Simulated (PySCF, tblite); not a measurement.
# C₅H₁₁AsGaN: geometry, infrared bands and NMR shifts

Wanted: the infrared bands and NMR shifts of C₅H₁₁AsGaN (`[H]/N=[CH]\[Ga@H-]([AsH3+])[C]#CCC`), by calculation.

Computed with tblite 0.8.0 and PySCF 2.14.0, with density-fitted response routines of our own, on a single molecule in the gas phase. Atoms are numbered from 0 throughout.

## (1) The starting structure

19 atoms, charge 0, multiplicity 1; geometry from: force field or distance geometry start.

Bonds of the start (Å): C0–C1 1.51, C1–C2 1.45, C2–C3 1.23, C3–Ga4 1.95, Ga4–As5 2.46, Ga4–C6 1.96, C6–N7 1.28, C0–H8 1.11, C0–H9 1.11, C0–H10 1.11, C1–H11 1.10, C1–H12 1.13, Ga4–H13 1.62, As5–H14 1.57, As5–H15 1.56, As5–H16 1.55, C6–H17 1.08, N7–H18 1.04.

## (2) Relaxing the molecule with GFN2-xTB

What the job is given:

```
{"job": {"kind": "relax", "xc": "GFN2-xTB", "basis": "xTB"}, "charge": 0, "multiplicity": 1}
C      3.486700     0.461000     0.217100
C      2.866200    -0.724400    -0.483500
C      1.424400    -0.562600    -0.460100
C      0.206000    -0.424700    -0.471300
Ga    -1.740900    -0.254900    -0.444800
As    -2.602800    -1.055500     1.718900
C     -2.157700     1.644700    -0.706800
N     -2.968500     2.011800    -1.631200
H      2.741100     0.997000     0.833500
H      4.309700     0.145100     0.887400
H      3.872600     1.141200    -0.567200
H      3.143800    -0.815500    -1.542000
H      3.176400    -1.671900     0.038000
H     -2.395800    -1.086000    -1.677000
H     -2.375100     0.134900     2.722100
H     -4.130000    -1.363000     1.670600
H     -1.745500    -2.250000     2.199000
H     -1.731700     2.419300    -0.084100
H     -3.388700     1.263000    -2.226000
```

Launch:

```console
$ OMP_NUM_THREADS=1 python probes_run.py task.json out
```

One launch serves the whole session: the jobs run in the order shown.

The log of the run:

```text
step      E/eV     max force
  0    -614.84979    1.784
  1    -615.02022    3.320
  2    -615.28457    1.880
  3    -615.53456    1.454
  4    -615.77153    1.171
  5    -615.85848    0.899
  6    -615.96723    0.696
  7    -615.99416    0.429
  8    -616.02370    0.521
  9    -616.04918    0.458
 10    -616.07439    0.583
 11    -616.09486    0.570
 12    -616.11273    0.366
 13    -616.12583    0.354
 14    -616.13615    0.250
 15    -616.14424    0.276
 16    -616.15128    0.265
 17    -616.15999    0.282
 18    -616.16974    0.293
 19    -616.17660    0.169
 20    -616.18028    0.124
 21    -616.18291    0.119
 22    -616.18577    0.169
 23    -616.18899    0.179
 24    -616.19191    0.144
 25    -616.19420    0.118
 26    -616.19632    0.126
 27    -616.19889    0.147
 28    -616.20250    0.208
 29    -616.20710    0.225
 30    -616.21154    0.222
 31    -616.21519    0.190
 32    -616.21839    0.133
 33    -616.22222    0.186
 34    -616.22760    0.198
 35    -616.23414    0.223
 36    -616.24010    0.198
 37    -616.24418    0.161
 38    -616.24653    0.160
 39    -616.24775    0.190
 40    -616.24959    0.129
 41    -616.25081    0.093
 42    -616.25242    0.081
 43    -616.25356    0.109
 44    -616.25612    0.165
 45    -616.25908    0.182
 46    -616.26315    0.163
 47    -616.26701    0.150
 48    -616.27011    0.164
 49    -616.27229    0.172
 50    -616.27421    0.165
 51    -616.27632    0.132
 52    -616.27902    0.110
 53    -616.28149    0.141
 54    -616.28309    0.145
 55    -616.28510    0.131
 56    -616.28749    0.127
 57    -616.28972    0.106
 58    -616.29103    0.082
 59    -616.29183    0.095
 60    -616.29257    0.065
 61    -616.29327    0.091
 62    -616.29388    0.046
 63    -616.29423    0.050
 64    -616.29467    0.057
 65    -616.29525    0.068
 66    -616.29586    0.074
 67    -616.29636    0.062
 68    -616.29681    0.051
 69    -616.29729    0.060
 70    -616.29785    0.064
 71    -616.29858    0.089
 72    -616.29944    0.091
 73    -616.30018    0.058
 74    -616.30068    0.048
 75    -616.30101    0.045
 76    -616.30128    0.040
 77    -616.30160    0.052
 78    -616.30195    0.040
 79    -616.30223    0.039
 80    -616.30245    0.030
 81    -616.30271    0.041
 82    -616.30310    0.055
 83    -616.30367    0.058
 84    -616.30433    0.079
 85    -616.30496    0.070
 86    -616.30555    0.067
 87    -616.30616    0.074
 88    -616.30691    0.104
 89    -616.30786    0.115
 90    -616.30886    0.087
 91    -616.30971    0.070
 92    -616.31030    0.084
 93    -616.31087    0.079
 94    -616.31139    0.060
 95    -616.31191    0.042
 96    -616.31213    0.049
 97    -616.31238    0.042
 98    -616.31259    0.030
 99    -616.31282    0.035
100    -616.31302    0.029
101    -616.31322    0.036
102    -616.31347    0.037
103    -616.31378    0.041
104    -616.31410    0.043
105    -616.31441    0.041
106    -616.31473    0.049
107    -616.31514    0.053
108    -616.31567    0.100
109    -616.31623    0.054
110    -616.31672    0.044
111    -616.31708    0.048
112    -616.31744    0.056
113    -616.31785    0.056
114    -616.31822    0.047
115    -616.31846    0.034
116    -616.31868    0.035
117    -616.31893    0.040
118    -616.31926    0.047
119    -616.31959    0.038
120    -616.31986    0.042
121    -616.32010    0.054
122    -616.32031    0.040
123    -616.32050    0.046
124    -616.32069    0.043
125    -616.32091    0.057
126    -616.32115    0.053
127    -616.32139    0.050
128    -616.32161    0.034
129    -616.32182    0.030
130    -616.32206    0.051
131    -616.32235    0.048
132    -616.32261    0.043
133    -616.32278    0.029
134    -616.32289    0.026
135    -616.32297    0.021
136    -616.32302    0.012
137    -616.32304    0.015
138    -616.32307    0.016
139    -616.32311    0.018
140    -616.32316    0.018
141    -616.32320    0.016
142    -616.32324    0.015
143    -616.32327    0.022
144    -616.32333    0.034
145    -616.32342    0.037
146    -616.32355    0.035
147    -616.32371    0.029
148    -616.32389    0.036
149    -616.32414    0.052
150    -616.32448    0.075
151    -616.32495    0.082
152    -616.32547    0.099
153    -616.32596    0.048
154    -616.32637    0.047
155    -616.32673    0.082
156    -616.32690    0.064
157    -616.32710    0.028
158    -616.32717    0.019
159    -616.32720    0.019
160    -616.32723    0.014
161    -616.32725    0.011
162    -616.32727    0.008
```

Step by step: (not every step is listed)

```csv
step,energy from step 0 (eV),largest force (eV/Å)
0,0.0000,1.7837
1,-0.1704,3.3197
2,-0.4348,1.8797
3,-0.6848,1.4539
4,-0.9217,1.1715
5,-1.0087,0.8993
6,-1.1174,0.6957
7,-1.1444,0.4293
8,-1.1739,0.5211
22,-1.3360,0.1688
36,-1.3903,0.1983
50,-1.4244,0.1654
64,-1.4449,0.0573
78,-1.4522,0.0402
92,-1.4605,0.0844
106,-1.4649,0.0487
120,-1.4701,0.0422
134,-1.4731,0.0257
148,-1.4741,0.0357
157,-1.4773,0.0278
158,-1.4774,0.0192
159,-1.4774,0.0190
160,-1.4774,0.0136
161,-1.4775,0.0107
162,-1.4775,0.0082
```

Distances of close pairs at the start and the end, largest changes first:

```csv
bond,before (Å),after (Å),change (Å)
Ga4–As5,2.463,2.870,+0.407
Ga4–C6,1.962,2.052,+0.089
As5–H14,1.573,1.493,-0.081
As5–H15,1.559,1.503,-0.055
As5–H16,1.547,1.493,-0.054
Ga4–H13,1.624,1.591,-0.033
C1–H12,1.125,1.095,-0.030
C6–N7,1.283,1.262,-0.022
```

The end geometry stands in the next job.

## (3) Infrared spectrum with GFN2-xTB

What the job is given:

```
{"job": {"kind": "ir", "xc": "GFN2-xTB", "basis": "xTB"}, "charge": 0, "multiplicity": 1}
C      3.548918     0.359428     0.347482
C      2.852352    -0.909742    -0.146590
C      1.461106    -0.649888    -0.471821
C      0.297139    -0.415987    -0.723151
Ga    -1.545874     0.050414    -1.219937
As    -2.451123    -1.089720     1.253577
C     -2.501303     1.828934    -0.855679
N     -3.697399     1.965266    -1.232759
H      3.053819     0.741568     1.237735
H      4.588137     0.147303     0.589394
H      3.518489     1.131325    -0.418566
H      3.358664    -1.289972    -1.039342
H      2.898967    -1.685030     0.624846
H     -2.414937    -0.867781    -2.186373
H     -1.861647     0.088357     1.955276
H     -3.453096    -1.246791     2.363110
H     -1.500722    -1.987778     1.974177
H     -2.101696     2.677307    -0.288486
H     -4.059596     1.162038    -1.770355
```

The log of the run:

```text
mode    cm-1     km/mol
  1      -8.0      0.05
  2      17.1      0.97
  3      28.2      0.35
  4      34.4      0.26
  5      59.6      1.69
  6      79.1      0.22
  7      89.4      1.36
  8      96.8      1.88
  9     102.5      8.12
 10     124.2     29.93
 11     166.3      3.63
 12     183.1      2.03
 13     198.9      3.17
 14     219.6     17.07
 15     323.7      4.32
 16     335.1     17.70
 17     426.3    193.03
 18     453.9     92.12
 19     494.5     40.73
 20     509.7     16.16
 21     585.5    121.65
 22     809.0      7.09
 23     927.6      0.58
 24     968.0    329.70
 25    1001.7     86.31
 26    1020.6     94.03
 27    1067.8      0.14
 28    1077.2      5.10
 29    1083.0      3.71
 30    1097.0     44.89
 31    1125.6     77.83
 32    1225.2      0.30
 33    1308.3      6.43
 34    1325.7    211.04
 35    1409.0      1.51
 36    1449.7      1.51
 37    1488.0    430.12
 38    1494.7      2.60
 39    1502.3      4.61
 40    1666.7    202.22
 41    1901.0    781.54
 42    1969.7    626.78
 43    1986.1    356.26
 44    2236.5    188.49
 45    2870.7     75.61
 46    2937.3     25.40
 47    2952.8     34.52
 48    3033.1     55.08
 49    3035.4     37.69
 50    3040.7     19.94
 51    3096.7     20.69
```

Which atoms move in the most intense modes:

```csv
cm⁻¹,km/mol,atoms
426,193.0,H13 92 %
968,329.7,"H15 38 %, H16 37 %, H14 22 %"
1326,211.0,"H18 41 %, H17 34 %, C6 12 %, N7 11 %"
1488,430.1,H13 90 %
1667,202.2,"C6 51 %, N7 41 %"
1901,781.5,H15 98 %
1970,626.8,"H16 78 %, H14 21 %"
1986,356.3,"H14 78 %, H16 21 %"
```

## (4) NMR shieldings: PBE0/pcSseg-1

Settings changed since step 3:

```diff
@@ -1,2 +1,2 @@
-{"job": {"kind": "ir", "xc": "GFN2-xTB", "basis": "xTB"}, "charge": 0, "multiplicity": 1}
+{"job": {"kind": "nmr", "xc": "PBE0", "basis": "pcSseg-1"}, "charge": 0, "multiplicity": 1}
 C      3.548918     0.359428     0.347482
```

Method: GIAO PBE0/pcSseg-1 NMR shielding, non-relativistic, gas phase.

The log of the run:

```text
coarse grid: 72960 points
cycle   1  E = -4411.0797386323  dE = -7.817e-01  |g| = 1.265e+00  |ddm| = 4.365e+00
cycle   2  E = -4410.9766809807  dE =  1.031e-01  |g| = 1.407e+00  |ddm| = 2.012e+00
cycle   3  E = -4411.2092099158  dE = -2.325e-01  |g| = 2.525e-01  |ddm| = 1.320e+00
cycle   4  E = -4411.2184603835  dE = -9.250e-03  |g| = 1.267e-01  |ddm| = 2.355e-01
cycle   5  E = -4411.2217392830  dE = -3.279e-03  |g| = 2.503e-02  |ddm| = 8.955e-02
cycle   6  E = -4411.2218323103  dE = -9.303e-05  |g| = 1.058e-02  |ddm| = 2.224e-02
cycle   7  E = -4411.2218573624  dE = -2.505e-05  |g| = 3.997e-03  |ddm| = 1.001e-02
cycle   8  E = -4411.2218607918  dE = -3.429e-06  |g| = 5.547e-04  |ddm| = 2.889e-03
final grid: 152488 points
cycle   9  E = -4411.2219137347  dE = -1.754e-08  |g| = 6.559e-04  |ddm| = 2.263e-03
cycle  10  E = -4411.2219136768  dE =  5.786e-08  |g| = 8.513e-04  |ddm| = 1.279e-03
cycle  11  E = -4411.2219138289  dE = -1.520e-07  |g| = 1.800e-04  |ddm| = 6.849e-04
cycle  12  E = -4411.2219138368  dE = -7.979e-09  |g| = 2.032e-05  |ddm| = 1.362e-04
cycle  13  E = -4411.2219138369  dE = -6.730e-11  |g| = 9.278e-06  |ddm| = 2.024e-05
converged SCF energy = -4411.2219138369

GIAO shielding tensors (ppm)
atom      isotropic    diamagn.    paramagn.     s11        s22        s33       span
  0 C      169.587     247.094     -77.507    156.870    165.196    186.696     29.826
  1 C      169.597     251.105     -81.508    159.536    167.695    181.560     22.024
  2 C       64.575     273.432    -208.857    -36.287    -32.919    262.932    299.219
  3 C       93.532     266.767    -173.235      6.080     13.809    260.707    254.627
  4 Ga    1498.627    2638.110   -1139.483   1394.184   1473.148   1628.549    234.364
  5 As    1942.570    2879.399    -936.829   1858.363   1931.640   2037.707    179.343
  6 C      -15.272     259.472    -274.744   -149.030    -23.019    126.234    275.263
  7 N     -192.261     320.496    -512.757   -662.316   -140.446    225.979    888.295
  8 H       30.396      31.381      -0.986     26.393     29.466     35.328      8.935
  9 H       30.625      26.879       3.746     26.123     27.528     38.224     12.100
 10 H       30.356      30.095       0.260     26.647     28.783     35.637      8.989
 11 H       29.290      28.676       0.614     23.882     28.443     35.544     11.662
 12 H       29.336      31.014      -1.678     24.072     28.914     35.021     10.949
 13 H       26.477      28.963      -2.486     20.408     23.054     35.971     15.563
 14 H       29.101      32.368      -3.267     22.052     24.963     40.288     18.236
 15 H       28.712      28.361       0.351     21.107     22.007     43.021     21.914
 16 H       29.172      31.123      -1.951     21.063     24.361     42.092     21.029
 17 H       21.861      31.299      -9.439     15.960     21.989     27.632     11.672
 18 H       18.140      32.551     -14.411      2.588     23.789     28.044     25.456
```

Run time: 1.7 min. Hardware: 1 thread of Arm Neoverse V1, shared host; peak memory 1.1 GiB.

The references, computed at this level on geometries of the same kind, shield at (ppm): 1H TMS 31.72, 13C TMS 186.9, 15N NH3 267.7, 75As AsH3 1989. Their shielding less the atom's gives the shift. The references are single molecules in the gas phase, so shifts against H2O, NH3, PH3, H3PO4 or CFCl3 are not on the usual liquid scales and can be off by tens of ppm. Shifts against hydride references such as AlH4− lie on their own scale. Atoms listed in one row are averaged.

```csv
atoms,environment,σ (ppm),δ (ppm)
C6,"carbon bonded to Ga, N, H",-15.3,202.2
C2,carbon bonded to 2 C,64.6,122.3
C3,"carbon bonded to C, Ga",93.5,93.4
C0,"carbon bonded to C, 3 H",169.6,17.3
C1,"carbon bonded to 2 C, 2 H",169.6,17.3
H18,hydrogen on a nitrogen bonded to C,18.14,13.58
H17,"hydrogen on a carbon bonded to Ga, N",21.86,9.86
H13,"hydrogen on a Ga bonded to 2 C, As",26.48,5.24
"H14, H15, H16",hydrogen on an arsenic bonded to Ga,29.00,2.72
H11,hydrogen on a carbon bonded to 2 C,29.29,2.43
H12,hydrogen on a carbon bonded to 2 C,29.34,2.38
"H8, H9, H10",hydrogen on a carbon bonded to C,30.46,1.26
Ga4,"Ga bonded to 2 C, As, H",1499,–
As5,"arsenic bonded to Ga, 3 H",1943,46
N7,"nitrogen bonded to C, H",-192.3,460.0
```

The run also stored atomic charges by several schemes (e):

```csv
atoms,Mulliken,IAO,Hirshfeld,ESP fit
C0,-0.28,-0.41,-0.11,-0.23
C1,-0.20,-0.27,-0.05,0.13
C2,-0.06,-0.02,-0.04,0.07
C3,-0.49,-0.36,-0.24,-0.62
Ga4,0.72,0.45,0.35,0.70
As5,-0.18,0.21,0.19,-0.02
C6,-0.30,-0.22,-0.08,0.04
N7,-0.32,-0.38,-0.23,-0.59
```

Mayer bond orders: C0–C1 1.06, C1–C2 1.07, C2–C3 2.67, C3–Ga4 0.80, Ga4–As5 0.20, Ga4–C6 0.75, C6–N7 1.95.

The fields below are evaluated on a grid from the run's orbitals.

Frontier orbitals at PBE0/pcSseg-1, with the share of their density that lies nearest to each atom:

```csv
orbital,energy (eV),lies on
HOMO,-6.39,N7 42 %; C6 17 %; Ga4 11 %
LUMO,-1.61,Ga4 31 %; As5 12 %; H15 11 %
```

ELF in a plane through or near 6 of the atoms.

Values, 10 rows by 14 columns:
```
0.00 0.00 0.00 0.00 0.00 0.00 0.00 0.00 0.00 0.00 0.00 0.00 0.00 0.00
0.00 0.00 0.00 0.00 0.00 0.00 0.00 0.00 0.00 0.00 0.00 0.00 0.00 0.00
0.00 0.00 0.00 0.00 0.00 0.00 0.00 0.00 0.01 0.10 0.33 0.45 0.01 0.00
0.00 0.00 0.02 0.93 0.99 0.00 0.02 0.01 0.16 0.58 0.80 0.95 0.49 0.00
0.00 0.01 0.93 0.68 0.80 0.03 0.37 0.17 0.29 0.75 0.79 0.63 0.13 0.00
0.00 0.01 0.99 0.60 0.48 0.05 0.45 0.16 0.04 0.10 0.02 0.00 0.00 0.00
0.00 0.00 0.00 0.01 0.03 0.01 0.02 0.02 0.79 0.35 0.31 0.02 0.00 0.00
0.00 0.00 0.00 0.00 0.00 0.00 0.00 0.37 0.54 0.59 1.00 0.27 0.00 0.00
0.00 0.00 0.00 0.00 0.00 0.00 0.00 0.19 0.34 0.39 0.99 0.05 0.00 0.00
0.00 0.00 0.00 0.00 0.00 0.00 0.00 0.00 0.00 0.00 0.00 0.00 0.00 0.00
```
The map spans 14.3 Å across and 11.2 Å up, centred on the molecule. Atoms in the plane (x, y in Å): C0 (-3.5, 0.5), C6 (2.8, 1.5), N7 (4.0, 1.7), H9 (-4.6, 0.3), H10 (-3.3, 1.5), H15 (3.1, -3.0).

log10 of the density (e/Å³) in the same plane.

Values, 10 rows by 14 columns:
```
-4.0 -4.0 -4.0 -4.0 -4.0 -4.0 -4.0 -4.0 -4.0 -4.0 -4.0 -4.0 -4.0 -4.0
-4.0 -4.0 -4.0 -4.0 -4.0 -4.0 -4.0 -4.0 -4.0 -4.0 -3.8 -4.0 -4.0 -4.0
-4.0 -4.0 -4.0 -3.1 -3.0 -3.9 -4.0 -3.7 -2.6 -1.9 -1.6 -1.7 -2.8 -4.0
-4.0 -3.9 -2.4 -1.1 -0.9 -2.4 -2.5 -2.4 -1.4 -0.2  0.1  0.0 -1.6 -3.9
-4.0 -2.8 -0.9  0.0  0.0 -1.5 -1.5 -1.5 -1.0 -0.1 -0.2 -0.6 -2.0 -4.0
-4.0 -2.9 -1.0 -0.4 -0.4 -1.4 -1.3 -1.5 -1.4 -1.2 -1.7 -2.6 -3.9 -4.0
-4.0 -4.0 -2.8 -2.2 -1.8 -2.3 -2.3 -1.9 -0.4 -0.1 -1.1 -2.5 -4.0 -4.0
-4.0 -4.0 -4.0 -3.7 -3.3 -3.9 -3.1 -1.6 -0.6 -0.3 -0.2 -2.1 -3.9 -4.0
-4.0 -4.0 -4.0 -4.0 -4.0 -4.0 -3.7 -2.3 -1.6 -1.4 -1.2 -2.6 -4.0 -4.0
-4.0 -4.0 -4.0 -4.0 -4.0 -4.0 -4.0 -3.9 -3.3 -3.2 -3.2 -4.0 -4.0 -4.0
```
The map spans 14.3 Å across and 11.2 Å up, centred on the molecule. Atoms in the plane (x, y in Å): C0 (-3.5, 0.5), C6 (2.8, 1.5), N7 (4.0, 1.7), H9 (-4.6, 0.3), H10 (-3.3, 1.5), H15 (3.1, -3.0).

On the surface of density 0.002 e/bohr³ the electrostatic potential runs from -1.83 V near N7 to 1.26 V near Ga4.

## (5) What came out

```
                                                              quantity                                          value
                             strongest single infrared mode (GFN2-xTB)                          1901 cm⁻¹, 782 km/mol
                                          zero-point energy (GFN2-xTB)                                  81.0 kcal/mol
                                13C shifts against TMS (PBE0/pcSseg-1)             202.2, 122.3, 93.4, 17.3, 17.3 ppm
1H shifts against TMS (PBE0/pcSseg-1, means over atoms taken as alike)  13.58, 9.86, 5.24, 2.72, 2.43, 2.38, 1.26 ppm
                              75As shifts against AsH3 (PBE0/pcSseg-1)                                         46 ppm
                                15N shifts against NH3 (PBE0/pcSseg-1)                                      460.0 ppm
                                      shieldings of Ga (PBE0/pcSseg-1)                                 Ga4 1498.6 ppm
                                 surface potential, least and greatest                             -1.83 V and 1.26 V
```

In words: Over 162 steps the energy fell by 1.477 eV; of the close pairs, Ga4–As5 changed most, 2.463 to 2.870 Å. The lowest mode is slightly imaginary (8i cm⁻¹), a soft motion within the noise of the Hessian, so the minimum is not strictly shown. The strongest single mode, at 1901 cm⁻¹, moves mainly H15. Unscaled tight-binding wavenumbers are off by several per cent, some by more. Its intensities can rank the bands wrongly. At PBE0/pcSseg-1: The widest tensor belongs to N7: span 888 ppm, with a paramagnetic part of -513 ppm. At PBE0/pcSseg-1, counted by nearest atom on the grid, the HOMO lies on N7 42 %; C6 17 %, the LUMO on Ga4 31 %; As5 12 %. Spin-orbit coupling is left out, which matters for shieldings and couplings at and beside the heavy atoms.
